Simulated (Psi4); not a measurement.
**PbTe (SMILES [Te][Pb]): M06-L/def2-TZVP (core potential, ints tolerance 1e-10, sweep point 5)**

Aim: the vertical ionisation energy of PbTe at M06-L/def2-TZVP (core potential, ints tolerance 1e-10, sweep point 5), from 2 runs. 

The results are computed with Psi4 1.11.

4 further runs of the same task are left out: 4 set aside as unsound or not needed.

### Step 1. The system as given

The species is PbTe (2 atoms), meant as a singlet with charge 0. SMILES: `[Te][Pb]`. The coordinates come from a PBE0-D4/def2-TZVP relaxation.

Bond lengths: Te1–Pb2 2.590 Å.

### Step 2. A single-point energy at M06-L/def2-TZVP (core potential, ints tolerance 1e-10, sweep point 5)

Input file job.inp:

```
memory 1600 mb

molecule {
  0 1
  Te     0.000000     0.000000    -0.008980
  Pb     0.000000     0.000000     2.580890
  symmetry c1
}

set basis def2-TZVP
set puream true
set scf_type direct
set dft_radial_points 99
set dft_spherical_points 590
set ints_tolerance 1e-10
set maxiter 60

result = energy('m06-l')
```

On the command line:

```
$ psi4 job.inp job.out -n 1
```

job.out:

```text
[...]
    !!!  WARNING: ECP capability is in beta. Please check occupations closely.  !!!
[...]
  Running in c1 symmetry.
[...]
  Nuclear repulsion =  107.884012415202307
[...]
  Multiplicity = 1
[...]
  Nalpha       = 23
  Nbeta        = 23
[...]
    Number of basis functions: 100
[...]
 WARNING: Atomic UHF is not converging! Try casting from a smaller basis or call Rob at CCMST.
   -------------------------
[...]
   @DF-RKS iter   1:  -460.29936552202133   -2.00208e+00   1.35123e-02 DIIS/ADIIS
[...]
   @RKS iter  14:  -461.24850940230181    4.89666e-09   8.85026e-07 DIIS
[...]
    Orbital Energies [Eh]
    ---------------------
    Doubly Occupied:
       1A     -6.152784     2A     -5.416891     3A     -4.295938
       4A     -4.295938     5A     -4.295416     6A     -3.278739
       7A     -3.278739     8A     -3.270595     9A     -1.516635
      10A     -1.516316    11A     -1.516313    12A     -1.516048
      13A     -1.516048    14A     -0.817553    15A     -0.817550
      16A     -0.814624    17A     -0.811787    18A     -0.811787
      19A     -0.556965    20A     -0.429032    21A     -0.215050
      22A     -0.202892    23A     -0.202892
[...]
  @RKS Final Energy:  -461.24850940230181
   => Energetics <=
    Nuclear Repulsion Energy =            107.8840124152023066
    One-Electron Energy =               -1019.2260423108481291
    Two-Electron Energy =                 487.2354481815220311
    DFT Exchange-Correlation Energy =     -37.1419276881779581
    Empirical Dispersion Energy =           0.0000000000000000
    VV10 Nonlocal Energy =                  0.0000000000000000
    Total Energy =                       -461.2485094023018064
[...]
 Multipole Moments:
 ------------------------------------------------------------------------------------
     Multipole            Electronic (a.u.)      Nuclear  (a.u.)        Total (a.u.)
 ------------------------------------------------------------------------------------
 L = 1.  Multiply by 2.5417464519 to convert [e a0] to [Debye]
 Dipole X            :         -0.0000723            0.0000000           -0.0000723
 Dipole Y            :         -0.0000048            0.0000000           -0.0000048
 Dipole Z            :         32.0382274          -30.9032290            1.1349984
 Magnitude           :                                                    1.1349984
[...]
```

Run time: 14 s. Hardware: 1 thread of Intel Xeon at 2.70GHz, shared host; peak memory 0.87 GiB.

### Step 3. The doublet cation at the same level

Input file input.in:

```
memory 1600 mb

molecule molecule1 {
  1 2
  Te     0.000000     0.000000    -0.008980
  Pb     0.000000     0.000000     2.580890
  units angstrom
  symmetry c1
}

set basis def2-TZVP
set reference uks
set puream true
set scf_type direct
set dft_radial_points 99
set dft_spherical_points 590
set ints_tolerance 1e-10
set maxiter 100

e_tot, wfn = energy('m06-l', return_wfn=True)
```

On the command line:

```
$ psi4 -n 1 input.in input.out
```

input.out:

```text
[...]
    !!!  WARNING: ECP capability is in beta. Please check occupations closely.  !!!
[...]
  Running in c1 symmetry.
[...]
  Nuclear repulsion =  107.884012415202307
[...]
  Multiplicity = 2
[...]
  Nalpha       = 23
  Nbeta        = 22
[...]
    Number of basis functions: 100
[...]
 WARNING: Atomic UHF is not converging! Try casting from a smaller basis or call Rob at CCMST.
   -------------------------
[...]
   @DF-UKS iter   1:  -460.33800641399199   -2.04072e+00   1.14781e-02 ADIIS/DIIS
[...]
   @UKS iter  15:  -460.94784874777395   -2.40135e-09   2.23931e-07 DIIS
[...]
   @S^2 Observed:                7.545830405E-01
[...]
    Orbital Energies [Eh]
    ---------------------
    Alpha Occupied:
       1A     -6.389529     2A     -5.640042     3A     -4.540696
       4A     -4.529257     5A     -4.528021     6A     -3.504786
       7A     -3.500195     8A     -3.492840     9A     -1.760873
      10A     -1.758038    11A     -1.756747    12A     -1.747271
      13A     -1.746693    14A     -1.042329    15A     -1.041340
      16A     -1.037328    17A     -1.036400    18A     -1.032269
      19A     -0.795823    20A     -0.647723    21A     -0.444961
      22A     -0.430070    23A     -0.417379
    Alpha Virtual:
      24A     -0.309761    25A     -0.301055    26A     -0.193223
[...]
  @UKS Final Energy:  -460.94784874777395
   => Energetics <=
    Nuclear Repulsion Energy =            107.8840124152023066
    One-Electron Energy =               -1008.7343778431795727
    Two-Electron Energy =                 476.8508506266245490
    DFT Exchange-Correlation Energy =     -36.9483339464212008
    Empirical Dispersion Energy =           0.0000000000000000
    VV10 Nonlocal Energy =                  0.0000000000000000
    Total Energy =                       -460.9478487477739463
[...]
 Multipole Moments:
 ------------------------------------------------------------------------------------
     Multipole            Electronic (a.u.)      Nuclear  (a.u.)        Total (a.u.)
 ------------------------------------------------------------------------------------
 L = 1.  Multiply by 2.5417464519 to convert [e a0] to [Debye]
 Dipole X            :          0.0000311            0.0000000            0.0000311
 Dipole Y            :          0.0000052            0.0000000            0.0000052
 Dipole Z            :         31.3110072          -30.9032290            0.4077782
 Magnitude           :                                                    0.4077782
[...]
```

Run time: 20 s. Hardware: 1 thread of Intel Xeon at 2.70GHz, shared host; peak memory 0.86 GiB.

### Step 4. Outcome

Level: M06-L/def2-TZVP (core potential, ints tolerance 1e-10, sweep point 5).

| quantity | value |
| --- | --- |
| singlet PbTe: total energy | -461.24851 Eh |
| singlet PbTe: dipole moment | 2.88 D |
| singlet PbTe: HOMO energy | -5.52 eV |
| singlet PbTe: LUMO energy | -2.89 eV |
| singlet PbTe: HOMO–LUMO gap | 2.63 eV |
| doublet cation: total energy | -460.94785 Eh |
| doublet cation: HOMO energy (highest over α and β) | -11.12 eV |
| doublet cation: LUMO energy (lowest over α and β) | -10.86 eV |
| doublet cation: ⟨S²⟩ | 0.755 |
| vertical ionisation energy (to the doublet cation) | 8.181 eV |

Removing an electron at fixed nuclei costs 8.18 eV (789 kJ/mol). −ε(HOMO) before ionisation, 5.52 eV, is 2.66 eV below this ionisation energy.
